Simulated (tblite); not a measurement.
# CuH3O2 (SMILES [OH][Cu-][OH2+]): IPEA1-xTB

What is the vertical ionisation energy of CuH3O2 at IPEA1-xTB? Input form: an ASE script.

The calculation is run with tblite 0.8.0.

17 further runs of the same task are left out: 17 set aside as unsound or not needed.

## Step 1: The structure to begin with

CuH3O2: 6 atoms, total charge 0, spin state singlet. As SMILES, `[OH][Cu-][OH2+]`. The shape comes from GFN2-xTB, which is rough for such elements, and wasn't checked as a minimum. This is one conformer, not always the lowest.

Bond lengths: O1–Cu2 1.705 Å, Cu2–O3 1.828 Å, O1–H4 0.955 Å, O3–H5 0.970 Å, O3–H6 0.971 Å. Angles: O1–Cu2–O3 173.5°, Cu2–O1–H4 113.1°, Cu2–O3–H5 101.9°, Cu2–O3–H6 102.6°, H5–O3–H6 109.2°.

## Step 2: Energy and forces at IPEA1-xTB

Input file input.xyz:

```xyz
6

O     -1.800240    -0.848670    -0.596840
Cu    -0.297940    -0.288280    -0.015980
O      1.360620     0.114220     0.638480
H     -2.396440    -0.141380    -0.835910
H      1.893180     0.150020    -0.171990
H      1.240820     1.014080     0.982240
```

Input file xtb_job.py:

```python
import json
import numpy as np
from ase.io import read
from tblite.ase import TBLite
from ase.units import kJ, mol as mol_
from ase.units import Debye

molecule = read("input.xyz")
start = molecule.get_positions()

molecule.calc = TBLite(method="IPEA1-xTB", charge=0, accuracy=0.1, spin_polarization=1.0)
print(f"Energy: {molecule.get_potential_energy() / (kJ / mol_):.6f} kJ/mol")
print(f"Dipole: {np.linalg.norm(molecule.get_dipole_moment()) / Debye:.4f} D")
print("Charges:", np.round(molecule.get_charges(), 4))
print("Forces (eV/angstrom):")
for a, F in zip(molecule, molecule.get_forces()):
    print(f"{a.symbol:<2} {F[0]:11.6f} {F[1]:11.6f} {F[2]:11.6f}")
json.dump(dict(energy=molecule.get_potential_energy(), forces=molecule.get_forces().tolist(), dipole=molecule.get_dipole_moment().tolist(), charges=molecule.get_charges().tolist(),
               symbols=molecule.get_chemical_symbols(), start=start.tolist(), final=molecule.positions.tolist()), open("results.json", "w"))
```

Started as:

```bash
$ python xtb_job.py
```

The program printed:

```text
------------------------------------------------------------
  cycle        total energy    energy error   density error
------------------------------------------------------------
      1     -15.10375231091  -1.5176590E+01   4.0274594E-01
      2     -15.47040051419  -3.6664820E-01   2.3629569E-01
      3     -15.55706718531  -8.6666671E-02   1.6039337E-01
      4     -15.57533223886  -1.8265054E-02   6.5600802E-02
      5     -15.62738727446  -5.2055036E-02   2.6734186E-02
      6     -15.63489010063  -7.5028262E-03   7.0033025E-03
      7     -15.63492164506  -3.1544437E-05   5.8503378E-03
      8     -15.63498666805  -6.5022983E-05   1.0272575E-03
      9     -15.63498929612  -2.6280706E-06   9.5166292E-05
     10     -15.63498930480  -8.6832159E-09   5.5445641E-05
     11     -15.63498930567  -8.6972740E-10   9.3743656E-06
     12     -15.63498930590  -2.2654056E-10   4.2429193E-07
------------------------------------------------------------

 total:                                   0.008 sec
Energy: -41049.658775 kJ/mol
Dipole: 5.0291 D
Charges: [-0.4295  0.2061 -0.3268  0.1818  0.1849  0.1835]
Forces (eV/angstrom):
O    -1.007324   -0.173365   -0.320984
Cu    0.456401   -0.347255    0.386370
O     0.138627    0.408475   -0.219936
H    -0.877283   -0.107123   -0.381321
H     0.352557    0.561284    0.817470
H     0.937022   -0.342016   -0.281598
```

It took 1.1 s on 1 thread of Intel Xeon at 2.70GHz, shared host.

## Step 3: The doublet cation

Input file molecule.xyz:

```xyz
6

O     -1.800240    -0.848670    -0.596840
Cu    -0.297940    -0.288280    -0.015980
O      1.360620     0.114220     0.638480
H     -2.396440    -0.141380    -0.835910
H      1.893180     0.150020    -0.171990
H      1.240820     1.014080     0.982240
```

Input file calc.py:

```python
import json
import numpy as np
from ase.io import read
from tblite.ase import TBLite
from ase.units import kcal, mol as mol_
from ase.units import Debye

molecule = read("molecule.xyz")
start = molecule.get_positions()

molecule.calc = TBLite(
    method="IPEA1-xTB",
    charge=1,
    multiplicity=2,
    accuracy=0.1,
    spin_polarization=1.0,
)
print(f"Energy: {molecule.get_potential_energy() / (kcal / mol_):.6f} kcal/mol")
print(f"Dipole: {np.linalg.norm(molecule.get_dipole_moment()) / Debye:.4f} D")
print("Charges:", np.round(molecule.get_charges(), 4))
print("Forces (eV/angstrom):")
for a, F in zip(molecule, molecule.get_forces()):
    print(f"{a.symbol:<2} {F[0]:11.6f} {F[1]:11.6f} {F[2]:11.6f}")
json.dump(dict(energy=molecule.get_potential_energy(), forces=molecule.get_forces().tolist(), dipole=molecule.get_dipole_moment().tolist(), charges=molecule.get_charges().tolist(),
               symbols=molecule.get_chemical_symbols(), start=start.tolist(), final=molecule.positions.tolist()), open("results.json", "w"))
```

Started as:

```bash
$ python calc.py
```

The program printed:

```text
------------------------------------------------------------
  cycle        total energy    energy error   density error
------------------------------------------------------------
      1     -13.30042734774  -1.3373265E+01   5.4950881E-01
      2     -14.01547473196  -7.1504738E-01   5.4296440E-01
      3     -14.96557506907  -9.5010034E-01   2.3856510E-01
      4     -15.08292213677  -1.1734707E-01   1.1552424E-01
      5     -15.09591093018  -1.2988793E-02   1.4023278E-01
      6     -15.12552050801  -2.9609578E-02   9.1684746E-02
      7     -15.15513396518  -2.9613457E-02   2.5012599E-02
      8     -15.15666940028  -1.5354351E-03   1.3767529E-02
      9     -15.15709647934  -4.2707906E-04   4.4210621E-03
     10     -15.15709969901  -3.2196719E-06   3.0490658E-03
     11     -15.15709708726   2.6117466E-06   1.4689284E-03
     12     -15.15710069721  -3.6099485E-06   6.1655444E-04
     13     -15.15710072530  -2.8089561E-08   2.0447883E-04
     14     -15.15710075047  -2.5174165E-08   3.9701741E-05
     15     -15.15710075308  -2.6054536E-09   3.3540957E-05
     16     -15.15710075621  -3.1295606E-09   4.4840248E-06
     17     -15.15710075625  -3.5706549E-11   2.2810934E-06
     18     -15.15710075626  -1.0732748E-11   4.7868932E-07
------------------------------------------------------------

 total:                                   0.012 sec
Energy: -9511.224321 kcal/mol
Dipole: 3.5290 D
Charges: [-0.3048  0.7318 -0.2696  0.2777  0.2846  0.2803]
Forces (eV/angstrom):
O     1.065899    0.575665    0.329320
Cu   -0.940328   -1.156210   -0.020149
O    -0.670016    0.266976   -0.470490
H    -1.151171   -0.068666   -0.396483
H     0.657208    0.450808    0.620825
H     1.038408   -0.068573   -0.063024
```

It took 1.2 s on 1 thread of Intel Xeon at 2.70GHz, shared host.

## Step 4: Summary of results

Level: IPEA1-xTB.

| quantity | value |
| --- | --- |
| singlet CuH3O2: total energy | -15.63499 Eh |
| singlet CuH3O2: dipole moment | 5.03 D |
| singlet CuH3O2: largest force on an atom | 1.071 eV/Å |
| doublet cation: total energy | -15.15710 Eh |
| doublet cation: largest force on an atom | 1.490 eV/Å |
| vertical ionisation energy (to the doublet cation) | 13.004 eV |

What this shows: The vertical ionisation energy comes to 13.00 eV (300 kcal/mol). The largest force (singlet CuH3O2) is 1.07 eV/Å: the shape isn't a stationary point for this species at this level. xTB total energies overstate such differences by several eV unless an empirical shift is taken off; none is applied here. Mulliken charges (doublet cation) run from -0.30 on O1 to +0.73 on Cu2.
